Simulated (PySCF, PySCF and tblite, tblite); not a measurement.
# C6H12OSi: conformers and averaged spectra, part 3 of 3

PySCF and tblite. Atoms count from 0. Earlier steps stand in the parts before.

## Step 12: Averages: properties at WP04/pcSseg-1 in chloroform

The job: settings as JSON, then the geometry in Å.

```
{"job": {"study": "conf", "smiles": "[SiH3]O[C@@]12CCC[C@@H]1C2", "search": {"seed": 6806, "n_embed": 90, "ff_keep": 18, "window": 3.0, "nmax": 9, "temps": [180, 230, 298.15, 330, 400], "t_ref": 298.15, "order": 0.002}, "level": {"nmr": {"xc": "WP04", "basis": "pcSseg-1", "solvent": "chloroform"}, "sp": {"xc": "B3LYP", "basis": "def2-SVP", "solvent": "chloroform"}}, "kind": "conf"}, "charge": 0, "multiplicity": 1}
Si    -3.035159    -0.064929    -0.152636
O     -1.557595     0.294551    -0.710220
C     -0.320409     0.186772    -0.115142
C      0.253576    -1.208751     0.041532
C      1.764869    -0.996818     0.196106
C      2.083363     0.323010    -0.525709
C      0.801537     1.123051    -0.454223
C      0.119459     1.209939     0.889042
H     -3.820572     0.341473    -1.306710
H     -3.161760    -1.491997     0.159423
H     -3.353851     0.691304     1.062183
H     -0.180956    -1.736626     0.891739
H      0.023966    -1.772710    -0.864794
H      2.332646    -1.828991    -0.217400
H      2.021812    -0.914331     1.252242
H      2.331667     0.137898    -1.572434
H      2.925129     0.840799    -0.063352
H      0.666724     1.935138    -1.152702
H      0.644553     0.894297     1.776625
H     -0.544149     2.047601     1.041993
```

Standard output:

```text
conformer  sym    E(xTB)   E(DFT)   G(298.15 K)  weight  dipole/D
    1     C1      0.000    0.017    0.008   0.4954    1.382
    2     C1      0.293    0.000    0.000   0.5023    1.177
    3     C1      1.610    3.537    3.544   0.0013    1.323
    4     C1      2.164    3.772    3.631   0.0011    1.046

mean shielding (ppm) by class
class atoms           180 K      230 K   298.15 K      330 K      400 K
  0 Si 0            388.989    389.005    389.015    389.017    389.021
  1 O  1            293.467    293.499     293.51    293.506    293.481
  2 C  2            104.072     104.07    104.063    104.057    104.035
  3 C  3            138.234    138.237    138.232    138.224    138.196
  4 C  4            148.308    148.305    148.287     148.27    148.209
  5 C  5            142.617    142.616    142.607      142.6    142.574
  6 C  6            147.192    147.203    147.204      147.2    147.184
  7 C  7             158.17    158.157    158.124    158.098    158.008
  8 H  8,9,10        27.979      27.98      27.98      27.98      27.98
  9 H  11            29.984     29.984     29.985     29.985     29.987
 10 H  12            29.886     29.885     29.885     29.885     29.884
 11 H  13            30.372     30.372     30.371      30.37     30.367
 12 H  14            30.799     30.799     30.798     30.798     30.795
 13 H  15             30.01      30.01      30.01      30.01     30.009
 14 H  16            30.411     30.411     30.412     30.413     30.415
 15 H  17            30.538     30.537     30.537     30.536     30.535
 16 H  18            31.494     31.494     31.494     31.494     31.495
 17 H  19            31.114     31.114     31.113     31.112     31.109
```

Wall time 3.5 min (1 thread of Arm Neoverse V2, shared host). This counts the runs that the step sums up.

The search (ETKDG and KDG, MMFF94s, GFN2-xTB) embedded 90 structures, kept 4 distinct ones after the force field and 4 after xTB; 4 were carried on (window 3.0 kcal/mol at the search's own energies). Energies: B3LYP/def2-SVP in chloroform with D3(BJ).

Conformer by conformer (298 K):

| no. | group | mirror pair | ΔE xTB | ΔE DFT | ΔG | weight (%) | μ (D) | Si0–O1–C2–C3 (°) | A, B, C (GHz) |
| --- | --- | --- | --- | --- | --- | --- | --- | --- | --- |
| 1 | C1 | no | 0.00 | 0.02 | 0.01 | 49.5 | 1.38 | -76 | 3.35, 1.15, 1.08 |
| 2 | C1 | no | 0.29 | 0.00 | 0.00 | 50.2 | 1.18 | 73 | 4.07, 1.07, 0.97 |
| 3 | C1 | no | 1.61 | 3.54 | 3.54 | 0.1 | 1.32 | -74 | 3.02, 1.24, 1.11 |
| 4 | C1 | no | 2.16 | 3.77 | 3.63 | 0.1 | 1.05 | 78 | 3.92, 1.08, 0.96 |

Energies in kcal/mol. ΔG holds xTB vibrations and rotation, symmetry numbers and mirror pairs.

Weights (%) by temperature:

| no. | 180 K | 230 K | 298 K | 330 K | 400 K |
| --- | --- | --- | --- | --- | --- |
| 2 | 51.1 | 50.6 | 50.2 | 50.1 | 49.7 |
| 1 | 48.9 | 49.3 | 49.5 | 49.5 | 49.3 |
| 3 | 0.0 | 0.0 | 0.1 | 0.2 | 0.6 |
| 4 | 0.0 | 0.0 | 0.1 | 0.2 | 0.5 |

Other ways of weighting, at the same temperature:

| scheme | 2 | 1 | 3 | 4 | mean μ (D) |
| --- | --- | --- | --- | --- | --- |
| DFT free energy | 50 | 50 | 0 | 0 | 1.28 |
| DFT energy, symmetry counted | 51 | 49 | 0 | 0 | 1.28 |
| DFT energy alone | 51 | 49 | 0 | 0 | 1.28 |
| xTB energy, symmetry counted | 36 | 59 | 4 | 2 | 1.30 |
| xTB free energy | 35 | 59 | 4 | 2 | 1.30 |
| lowest conformer only | 100 | 0 | 0 | 0 | 1.18 |
| equal weights | 25 | 25 | 25 | 25 | 1.23 |
| conformers found from three starts alone | 100 | 0 | 0 | 0 | 1.18 |

Shifts against references run at the same level ($^{1}$H TMS 31.98, $^{13}$C TMS 175.7, $^{29}$Si TMS 334.2 ppm of shielding), by class of atoms, at 298 K:

| atoms | environment | no. 2 | no. 1 | no. 3 | average |
| --- | --- | --- | --- | --- | --- |
| C2 | three-membered-ring carbon | 71.6 | 71.7 | 75.1 | 71.6 |
| C3 | sp3 CH2 in a ring | 38.0 | 36.9 | 41.6 | 37.5 |
| C5 | sp3 CH2 in a ring | 33.0 | 33.1 | 37.3 | 33.1 |
| C6 | three-membered-ring carbon | 29.7 | 27.3 | 30.0 | 28.5 |
| C4 | sp3 CH2 in a ring | 27.5 | 27.3 | 37.3 | 27.4 |
| C7 | three-membered-ring carbon | 16.6 | 18.5 | 32.5 | 17.6 |
| H8, H9, H10 | hydrogen on a silicon bonded to O | 4.01 | 4.00 | 3.97 | 4.00 |
| H12 | hydrogen on an sp3 CH2 in a ring | 2.05 | 2.14 | 2.21 | 2.10 |
| H11 | hydrogen on an sp3 CH2 in a ring | 2.03 | 1.97 | 1.83 | 2.00 |
| H15 | hydrogen on an sp3 CH2 in a ring | 2.00 | 1.95 | 2.13 | 1.97 |
| H13 | hydrogen on an sp3 CH2 in a ring | 1.63 | 1.58 | 2.04 | 1.61 |
| H16 | hydrogen on an sp3 CH2 in a ring | 1.56 | 1.58 | 1.15 | 1.57 |
| H17 | hydrogen on a three-membered-ring carbon | 1.41 | 1.48 | 1.70 | 1.45 |
| H14 | hydrogen on an sp3 CH2 in a ring | 1.17 | 1.20 | 1.55 | 1.18 |
| H19 | hydrogen on a three-membered-ring carbon | 0.89 | 0.85 | 1.36 | 0.87 |
| H18 | hydrogen on a three-membered-ring carbon | 0.43 | 0.55 | 0.38 | 0.49 |
| Si0 | silicon bonded to O, 3 H | -53.1 | -56.5 | -55.8 | -54.8 |
| O1 | oxygen bonded to C, Si | 290.0 (σ) | 297.1 (σ) | 290.8 (σ) | 293.5 (σ) |

Effective distances for nuclear Overhauser effects, ⟨r⁻⁶⟩^(−1/6) over all pairs of two classes (Å): H13···H14 1.76; H11···H12 1.77; H15···H16 1.77; H18···H19 1.81; H14···H18 2.33; H14···H16 2.37; H11···H14 2.38; H13···H15 2.39.

## Step 13: Outcome

What follows sums up all 3 parts.

| quantity | value |
| --- | --- |
| conformers | 4; the first in weight is no. 2 (C1), 50 % at 298 K |
| root-mean-square dipole | 1.28 D |
| averaged $^{13}$C shifts (WP04/pcSseg-1 in chloroform) | 71.6, 37.5, 33.1, 28.5, 27.4, 17.6 ppm |
| averaged $^{1}$H shifts (WP04/pcSseg-1 in chloroform) | 4.00, 2.10, 2.00, 1.97, 1.61, 1.57, 1.45, 1.18, 0.87, 0.49 ppm |
| averaged $^{29}$Si shifts (WP04/pcSseg-1 in chloroform) | -54.8 ppm |

Conformer 2 leads with 50 % at 298 K, and its share goes from 51 % at 180 K to 50 % at 400 K. Among conformers over 5 %, C6 differs by 2.4 ppm, while the average moves by 0.0 ppm from 180 to 400 K.
